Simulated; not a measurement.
# Tl2Br: a trial structure relaxed, part 2 of 4

Aim: relax Tl2Br from this start, AlB2 type (P6/mmm, No. 191), and see where it ends.

DFT PBE, scalar-relativistic, plane waves, PAW.

## 4. Coarse relaxation

Contents of input.yaml:

```yaml
crystal:
  lattice:
    - [5.7135757568, 0.0, 0.0]
    - [-2.8567878784, 4.9481017518, 0.0]
    - [0.0, 0.0, 3.5088591897]
  atoms:
    - { symbol: Tl, position: [0.3333333333, 0.6666666667, 0.5] }
    - { symbol: Tl, position: [0.6666666667, 0.3333333333, 0.5] }
    - { symbol: Br, position: [0.0, 0.0, 0.0] }
basis:
  ecutwfc: 420
kpoints:
  mp_grid: { grid: [6, 6, 6] }
hamiltonian:
  xc: pbe
scf:
  occupations: { method: gaussian, width: 0.1 }
  lower_state_search: "off"
output:
  forces: true
  stress: true
  eigenvalues: true
relax:
  adjacent_minimum: "off"
  f_tol: 0.04
  max_steps: 70
  cell: { stress_tol: 0.4 }
```

The run is started by

```
dft run input.yaml --threads 1 --pin off --max-ram 2560MiB --backend cpu --events-out ev --progress --plain --runs-dir out
```

Log:

```text
Warning: RAYON_NUM_THREADS=1 ignored (pool sized by the plan → 1); use --threads N
Engine: dft, aarch64-unknown-linux-gnu
Pseudopotentials: kind: paw
Pseudopotential: Tl, paw, valence charge 13, recommended cutoff 420 eV (normal), Tl.paw
Pseudopotential: Br, paw, valence charge 7, recommended cutoff 420 eV (normal), Br.paw
Functional definition: PBE
  parameter kappa = 0.804
  parameter beta = 0.06672455060314922
  exchange = pbe_x(kappa = kappa, mu = beta*pi^2/3)
  correlation = pbe_c(beta = beta)
Crystal: 3 atoms, lattice volume = 99.200 Å³
Basis set: ecut = 420 eV, 1907 PW (Γ), exchange–correlation on 80×80×48 points (8 copies of the dense FFT grid, shifted against one another)
Bands: 21, of which v1, the nominal top of the filled ones, is band 17 counted from 1 (16 counted from 0)
Symmetry: 24 space group operations
Space group: P6/mmm (ITA 191), of the structure as read, at distance tolerance 4.6e-5 Å
k-points: 28 of 216
Non-local potential: Tl, projectors of the file, l = 0: 2, l = 1: 2, l = 2: 2, l = 3: 1
Non-local potential: Br, projectors of the file, l = 0: 2, l = 1: 2, l = 2: 2
PAW form: soft (Blöchl's): semilocal exchange-correlation on the pseudo side does not see the compensation charge
PAW one-centre angular grid: Tl, 590 points (default); XC on 64 Gauss nodes
PAW one-centre angular grid: Br, 110 points (default); XC on 64 Gauss nodes
Initial density: superposition of atomic densities (neutral atoms: chi_scale 0, normalization atom), corrected by the library's trained network
Initial wavefunctions: pseudopotential atomic-orbital guess
Functional: x = pbe(κ = 0.804, μ = 0.2195149727645171), c = pbe(β = 0.06672455060314922)
SCF iter   1: F=—  HF=-25672.230766 eV  |F-HF|=—  |Δ(HF+E_count)|=         —  Δρ=1.20e-3  dr2=3.56e-3  ethr=1.77e-3  ⟨swp⟩=6.4  Hψ=2850  notcnv=0
preconditioner: auto → Kerker (q_TF=auto, 2.271 Å⁻¹)  [metal: Δε(μ)=0.035 eV  Ē_g=12.088 eV  σ=0.100 eV  W_gap=0.19  n_scr=26 (ndim 8)  ℏωp=21.4 eV  f_vac=0.000  D(μ)=3.29/eV (n_scr^D=26)]
SCF iter   2: F=—  HF=-25672.228237 eV  |F-HF|=—  |Δ(HF+E_count)|=   2.53e-3  Δρ=7.95e-4  dr2=1.58e-3  ethr=1.08e-5  ⟨swp⟩=2.1  Hψ=1240  notcnv=0
SCF iter   3: F=—  HF=-25672.228453 eV  |F-HF|=—  |Δ(HF+E_count)|=   2.15e-4  Δρ=2.53e-4  dr2=1.16e-4  ethr=4.80e-6  ⟨swp⟩=2.0  Hψ=727  notcnv=0
SCF iter   4: F=—  HF=-25672.228475 eV  |F-HF|=—  |Δ(HF+E_count)|=   2.23e-5  Δρ=9.85e-5  dr2=2.87e-5  ethr=3.50e-7  ⟨swp⟩=2.4  Hψ=893  notcnv=0
SCF iter   5: F=—  HF=-25672.228474 eV  |F-HF|=—  |Δ(HF+E_count)|=   6.82e-7  Δρ=3.20e-5  dr2=1.53e-6  ethr=8.71e-8  ⟨swp⟩=2.0  Hψ=825  notcnv=0
SCF iter   6: F=—  HF=-25672.228475 eV  |F-HF|=—  |Δ(HF+E_count)|=   1.07e-6  Δρ=9.26e-6  dr2=1.02e-7  ethr=4.63e-9  ⟨swp⟩=2.0  Hψ=1052  notcnv=0
SCF iter   7: F=-25672.228475 eV  HF=-25672.228475 eV  |F-HF|=4.09e-9  |Δ(HF+E_count)|=   5.72e-8  Δρ=2.61e-6  dr2=8.41e-9  ethr=3.03e-10  ⟨swp⟩=6.5  Hψ=2643  notcnv=0
SCF 1 converged in 7 iterations: F = -25672.228475 eV  dr2 = 8.41e-9
relax step   1: F+E_penalty+E_count = -25672.22847546 eV  Δ(F+E_penalty+E_count) = +0.000e0 eV  max|allowed force component| = 5.474e-17 eV/Å  Δτ_max = 0.0000 Å  P = +0.060 GPa  Ω = 99.200 Å³  (7 SCF iters, dr2 threshold 1.00e-7 eV, accepted)
Crystal: 3 atoms, lattice volume = 99.446 Å³
Basis set: ecut = 420 eV, 1955 PW (Γ), exchange–correlation on 80×80×48 points (8 copies of the dense FFT grid, shifted against one another)
Initial density: handed on by an earlier stage of this run
Initial wavefunctions: those handed on with the density
iter 1 solved again at ethr=2.82e-6 eV; its pass at ethr=3.10e-3 eV (dr2=9.30e-4 eV) is discarded
SCF iter   1: F=—  HF=-25672.247554 eV  |F-HF|=—  |Δ(HF+E_count)|=         —  Δρ=6.95e-4  dr2=9.13e-4  ethr=2.82e-6  ⟨swp⟩=2.5  Hψ=3965  notcnv=0
preconditioner: auto → Kerker (q_TF=auto, 2.270 Å⁻¹)  [metal: Δε(μ)=0.100 eV  Ē_g=12.102 eV  σ=0.100 eV  W_gap=0.43  n_scr=26 (ndim 8)  ℏωp=21.4 eV  f_vac=0.000  D(μ)=3.44/eV (n_scr^D=26)]
SCF iter   2: F=—  HF=-25672.247425 eV  |F-HF|=—  |Δ(HF+E_count)|=   1.29e-4  Δρ=4.59e-4  dr2=4.17e-4  ethr=2.77e-6  ⟨swp⟩=1.0  Hψ=588  notcnv=0
SCF iter   3: F=—  HF=-25672.247325 eV  |F-HF|=—  |Δ(HF+E_count)|=   9.94e-5  Δρ=6.32e-5  dr2=6.49e-6  ethr=1.26e-6  ⟨swp⟩=2.2  Hψ=898  notcnv=0
SCF iter   4: F=—  HF=-25672.247337 eV  |F-HF|=—  |Δ(HF+E_count)|=   1.15e-5  Δρ=2.32e-5  dr2=9.15e-7  ethr=1.97e-8  ⟨swp⟩=2.3  Hψ=947  notcnv=0
SCF iter   5: F=-25672.247337 eV  HF=-25672.247337 eV  |F-HF|=4.25e-9  |Δ(HF+E_count)|=   4.48e-7  Δρ=7.07e-6  dr2=1.19e-7  ethr=9.09e-10  ⟨swp⟩=6.6  Hψ=2773  notcnv=0
SCF 2 converged in 5 iterations: F = -25672.247337 eV  dr2 = 1.19e-7
relax step   2: F+E_penalty+E_count = -25672.24733737 eV  Δ(F+E_penalty+E_count) = -1.886e-2 eV  max|allowed force component| = 6.553e-17 eV/Å  Δτ_max = 0.0000 Å  P = +0.061 GPa  Ω = 99.446 Å³  energy of the carried Pulay correction = -4.005e-5 eV  (5 SCF iters, dr2 threshold 3.00e-7 eV, accepted)
Crystal: 3 atoms, lattice volume = 99.942 Å³
Basis set: ecut = 420 eV, 1981 PW (Γ), exchange–correlation on 80×80×48 points (8 copies of the dense FFT grid, shifted against one another)
iter 1 solved again at ethr=2.30e-5 eV; its pass at ethr=3.10e-3 eV (dr2=7.60e-3 eV) is discarded
SCF iter   1: F=—  HF=-25672.267524 eV  |F-HF|=—  |Δ(HF+E_count)|=         —  Δρ=1.91e-3  dr2=8.03e-3  ethr=2.30e-5  ⟨swp⟩=2.7  Hψ=3915  notcnv=0
preconditioner: auto → Kerker (q_TF=auto, 2.268 Å⁻¹)  [metal: Δε(μ)=0.032 eV  Ē_g=12.111 eV  σ=0.100 eV  W_gap=0.17  n_scr=26 (ndim 8)  ℏωp=21.3 eV  f_vac=0.000  D(μ)=2.81/eV (n_scr^D=26)]
SCF iter   2: F=—  HF=-25672.266237 eV  |F-HF|=—  |Δ(HF+E_count)|=   1.29e-3  Δρ=1.32e-3  dr2=4.10e-3  ethr=2.30e-5  ⟨swp⟩=1.0  Hψ=588  notcnv=0
SCF iter   3: F=—  HF=-25672.265032 eV  |F-HF|=—  |Δ(HF+E_count)|=   1.20e-3  Δρ=2.71e-4  dr2=2.07e-4  ethr=1.24e-5  ⟨swp⟩=2.2  Hψ=918  notcnv=0
SCF iter   4: F=—  HF=-25672.265069 eV  |F-HF|=—  |Δ(HF+E_count)|=   3.69e-5  Δρ=7.22e-5  dr2=1.31e-5  ethr=6.28e-7  ⟨swp⟩=2.2  Hψ=900  notcnv=0
SCF iter   5: F=—  HF=-25672.265073 eV  |F-HF|=—  |Δ(HF+E_count)|=   3.67e-6  Δρ=2.55e-5  dr2=1.21e-6  ethr=3.98e-8  ⟨swp⟩=2.0  Hψ=884  notcnv=0
SCF iter   6: F=-25672.265073 eV  HF=-25672.265073 eV  |F-HF|=3.72e-9  |Δ(HF+E_count)|=   3.53e-7  Δρ=8.91e-6  dr2=1.51e-7  ethr=9.09e-10  ⟨swp⟩=6.8  Hψ=2883  notcnv=0
SCF 3 converged in 6 iterations: F = -25672.265073 eV  dr2 = 1.51e-7
relax step   3: F+E_penalty+E_count = -25672.26507331 eV  Δ(F+E_penalty+E_count) = -1.774e-2 eV  max|allowed force component| = 3.161e-17 eV/Å  Δτ_max = 0.0000 Å  P = +0.174 GPa  Ω = 99.942 Å³  energy of the carried Pulay correction = -1.206e-4 eV  (6 SCF iters, dr2 threshold 3.00e-7 eV, accepted)
Crystal: 3 atoms, lattice volume = 101.663 Å³
Basis set: ecut = 420 eV, 1993 PW (Γ), exchange–correlation on 80×80×48 points (8 copies of the dense FFT grid, shifted against one another)
iter 1 solved again at ethr=5.70e-6 eV; its pass at ethr=3.10e-3 eV (dr2=1.88e-3 eV) is discarded
SCF iter   1: F=—  HF=-25672.267995 eV  |F-HF|=—  |Δ(HF+E_count)|=         —  Δρ=7.44e-4  dr2=1.85e-3  ethr=5.70e-6  ⟨swp⟩=2.2  Hψ=3784  notcnv=0
preconditioner: auto → Kerker (q_TF=auto, 2.262 Å⁻¹)  [metal: Δε(μ)=0.043 eV  Ē_g=12.066 eV  σ=0.100 eV  W_gap=0.23  n_scr=26 (ndim 8)  ℏωp=21.2 eV  f_vac=0.000  D(μ)=2.64/eV (n_scr^D=20)]
SCF iter   2: F=—  HF=-25672.267661 eV  |F-HF|=—  |Δ(HF+E_count)|=   3.34e-4  Δρ=4.64e-4  dr2=8.10e-4  ethr=5.61e-6  ⟨swp⟩=1.0  Hψ=588  notcnv=0
SCF iter   3: F=—  HF=-25672.267411 eV  |F-HF|=—  |Δ(HF+E_count)|=   2.50e-4  Δρ=1.55e-4  dr2=7.12e-5  ethr=2.45e-6  ⟨swp⟩=2.0  Hψ=672  notcnv=0
SCF iter   4: F=—  HF=-25672.267430 eV  |F-HF|=—  |Δ(HF+E_count)|=   1.83e-5  Δρ=4.77e-5  dr2=3.55e-6  ethr=2.16e-7  ⟨swp⟩=2.2  Hψ=1050  notcnv=0
SCF iter   5: F=—  HF=-25672.267432 eV  |F-HF|=—  |Δ(HF+E_count)|=   1.95e-6  Δρ=1.34e-5  dr2=3.48e-7  ethr=1.08e-8  ⟨swp⟩=2.0  Hψ=899  notcnv=0
SCF iter   6: F=-25672.267432 eV  HF=-25672.267432 eV  |F-HF|=1.77e-8  |Δ(HF+E_count)|=   1.48e-7  Δρ=4.13e-6  dr2=2.21e-8  ethr=9.09e-10  ⟨swp⟩=5.9  Hψ=2628  notcnv=0
SCF 4 converged in 6 iterations: F = -25672.267432 eV  dr2 = 2.21e-8
relax step   4: F+E_penalty+E_count = -25672.26743169 eV  Δ(F+E_penalty+E_count) = -2.358e-3 eV  max|allowed force component| = 2.236e-17 eV/Å  Δτ_max = 0.0000 Å  P = -0.058 GPa  Ω = 101.663 Å³  energy of the carried Pulay correction = -4.269e-4 eV  (6 SCF iters, dr2 threshold 3.00e-7 eV, accepted)
Basis set: ecut = 420 eV, 1993 PW (Γ), exchange–correlation on 80×80×54 points (8 copies of the dense FFT grid, shifted against one another)
Initial wavefunctions: pseudopotential atomic-orbital guess (no wavefunctions were taken with the density)
iter 1 solved again at ethr=3.08e-8 eV; its pass at ethr=3.10e-3 eV (dr2=1.02e-5 eV) is discarded
SCF iter   1: F=—  HF=-25672.267713 eV  |F-HF|=—  |Δ(HF+E_count)|=         —  Δρ=8.26e-5  dr2=9.27e-7  ethr=3.08e-8  ⟨swp⟩=4.2  Hψ=5042  notcnv=0
preconditioner: auto → Kerker (q_TF=auto, 2.262 Å⁻¹)  [metal: Δε(μ)=0.062 eV  Ē_g=12.064 eV  σ=0.100 eV  W_gap=0.33  n_scr=26 (ndim 8)  ℏωp=21.2 eV  f_vac=0.000  D(μ)=2.68/eV (n_scr^D=20)]
SCF iter   2: F=—  HF=-25672.267714 eV  |F-HF|=—  |Δ(HF+E_count)|=   1.66e-6  Δρ=4.34e-5  dr2=2.45e-7  ethr=2.81e-9  ⟨swp⟩=2.6  Hψ=1052  notcnv=0
SCF iter   3: F=—  HF=-25672.267719 eV  |F-HF|=—  |Δ(HF+E_count)|=   4.46e-6  Δρ=2.84e-6  dr2=3.37e-9  ethr=7.43e-10  ⟨swp⟩=2.0  Hψ=1023  notcnv=0
SCF iter   4: F=-25672.267719 eV  HF=-25672.267719 eV  |F-HF|=5.46e-10  |Δ(HF+E_count)|=   9.17e-9  Δρ=6.36e-7  dr2=5.64e-10  ethr=5.82e-12  ⟨swp⟩=6.5  Hψ=2689  notcnv=0
SCF 5 converged in 4 iterations: F = -25672.267719 eV  dr2 = 5.64e-10
relax step   5: F+E_penalty+E_count = -25672.26771882 eV  Δ(F+E_penalty+E_count) = -2.871e-4 eV  max|allowed force component| = 3.238e-17 eV/Å  Δτ_max = 0.0000 Å  P = -0.063 GPa  Ω = 101.663 Å³  stress off target by 1.29e-1 GPa  SCF on the basis re-selected at this cell (its energy is not comparable with the rows above)  (4 SCF iters)
basis re-selected at this cell: Δ(F+E_penalty+E_count) = -2.871e-4 eV, ΔP = -0.005 GPa vs the last step (what re-selecting the basis moved, of the pressure what is left beyond the Pulay correction that the steps carried, after the strain that the cell walked since its last selection, with what the two solves' SCF thresholds leave and, on support functions, any second-order correction that the steps lacked; it is no measure of the basis error at this ecutwfc). The dense FFT grid was sized anew with the basis: this SCF ran on 40×40×27 points, the steps before it on 40×40×24, so part of this shift can come from that change (see relax.cell in the input reference). This SCF's stress stands 1.29e-1 GPa from its target on what of the cell is left free (relax.cell.stress_tol is 4.00e-1 GPa) and its largest allowed force component is 3.24e-17 eV/Å (relax.f_tol is 4.00e-2 eV/Å): within both
SCF converged after 4 iterations
Free energy (F): -25672.267719 eV
Harris-Foulkes:  -25672.267719 eV  (|F-HF|=5.46e-10)
Internal energy: -25672.254324 eV  (E = F + TS)
E sigma→0 (E₀):  -25672.261021 eV
Entropy (-TS):   -0.013395 eV (-4.465 meV/atom)
Fermi energy:    6.952478 eV
--- Per-component energies (eV) ---
  E_band       = -84.185835
  E_kinetic    = 796.424413
  E_local      = -2330.094243  (includes V_loc(G=0)·N_el)
  E_nonlocal   = 705.180999
  E_hartree    = 842.019989
  E_xc         = -724.627331
  E_vxc        = -385.682958  (∫ρ·V_xc dr)
  E_paw        = -22573.102480  (= ΣΔE_a)
  E_vpaw       = -554.053893  (= ΣTr[D̂ρ^β])
  E_aug_tail   = 0.000066  (compensation charges beyond the density's cutoff)
  E_ewald      = -2388.055737
  E_smearing   = -0.013395  (= −TS)
  E_closure    = 0.000000  (closes the sum)
  Σ components = -25672.267719   (vs F -25672.267719, Δ=0.00e0)
--- Forces (eV/Å), atoms counted from 1 ---
  atom   1  Tl    -0.00000000    -0.00000000     0.00000000
  atom   2  Tl     0.00000000     0.00000000    -0.00000000
  atom   3  Br     0.00000000     0.00000000     0.00000000
  max |Σ_I F_I| component: 2.63e-31 eV/Å
--- Stress (GPa, compression-positive) ---
       -0.128626      -0.000000      -0.000000
       -0.000000      -0.128626      -0.000000
       -0.000000      -0.000000       0.066972
  P = ⅓ Tr σ = -0.0634 GPa (-0.634 kbar)
--- Band table (eV; the first three rows and the last of 28) ---
  k-point 0: bands = ["-8.0863", "-5.3245", "-5.1780", "-5.1780", "-5.0668", "-5.0668", "-5.0195", "-4.9695", "-4.9695", "-4.8742", "-4.8742", "-1.2588", "2.7559", "3.5371", "3.5371", "4.9310", "6.5333", "6.5333", "11.1783", "12.0990", "12.0990"]
  k-point 1: bands = ["-8.0246", "-5.2811", "-5.1759", "-5.1759", "-5.0923", "-5.0923", "-4.9658", "-4.9658", "-4.9542", "-4.8916", "-4.8916", "-1.0936", "2.9730", "3.6521", "3.6521", "4.4726", "6.8102", "6.8102", "8.9841", "11.6996", "11.6996"]
  k-point 2: bands = ["-7.8952", "-5.2007", "-5.1718", "-5.1718", "-5.1426", "-5.1426", "-4.9578", "-4.9578", "-4.9265", "-4.9265", "-4.8222", "-0.7043", "3.5533", "3.8834", "3.9055", "3.9055", "6.4607", "7.4969", "7.4969", "9.9421", "10.8804"]
  k-point 27: bands = ["-7.8287", "-5.3831", "-5.2036", "-5.2036", "-5.1689", "-5.0668", "-5.0668", "-4.9077", "-4.7990", "-4.7990", "-4.6972", "1.2160", "1.2160", "2.7493", "3.5185", "3.5185", "7.4291", "7.4291", "7.9307", "10.5812", "10.5812"]
--- Relaxed structure (4 steps of the walk, 4 accepted, 1 SCFs on fresh bases) ---
  F+E_penalty+E_count = -25672.26771882 eV   max|allowed force component| = 3.238e-17 eV/Å   (the final SCF, on the basis selected at the relaxed cell)
  cell:  # Å, volume = 101.6632 Å³
    - [5.581636207249142, -1.4262496210473376e-33, -1.4262496210473376e-33]
    - [-2.790818103624571, 4.833838750160781, 7.81745277410609e-34]
    - [-1.946439809967822e-34, 2.4330497624597776e-34, 3.7679943134320166]
  atoms:
    - { symbol: Tl, position: [0.3333333333333333, 0.6666666666666666, 0.5] }
    - { symbol: Tl, position: [0.6666666666666666, 0.3333333333333333, 0.5] }
    - { symbol: Br, position: [9.865101730320277e-36, -6.487100309661453e-36, -1.7914715314641436e-35] }
```

Wall time 18 s (1 thread of Arm Neoverse V1, shared host); peak memory 0.34 GiB.

Relaxation path:

| step | E - E(step 1) (eV/cell) | largest force component (eV/Å) | pressure (GPa) | volume (Å³) |
| --- | --- | --- | --- | --- |
| 1 | 0.0000 | 0.0000 | 0.06 | 99.20 |
| 2 | -0.0189 | 0.0000 | 0.06 | 99.45 |
| 3 | -0.0366 | 0.0000 | 0.17 | 99.94 |
| 4 | -0.0390 | 0.0000 | -0.06 | 101.66 |
| 5 | -0.0392 | 0.0000 | -0.06 | 101.66 |

Step 1 is the start. Step 5 repeats the geometry before it on a plane-wave basis chosen anew for that cell, so its energy need not be comparable with the rows above.

|  | before | after | change |
| --- | --- | --- | --- |
| a (Å) | 5.714 | 5.582 | -2.3 % |
| b (Å) | 5.714 | 5.582 | -2.3 % |
| c (Å) | 3.509 | 3.768 | +7.4 % |
| volume (Å³/atom) | 33.07 | 33.89 | +2.5 % |
| shortest distance (Å) | 3.299 | 3.223 | -2.3 % |
| space group (0.01 Å) | P6/mmm | P6/mmm | same |

Forces and stress were held to the start's 24 operations: a distortion of lower symmetry was not tested.

(Continued in part 3 of 4.)
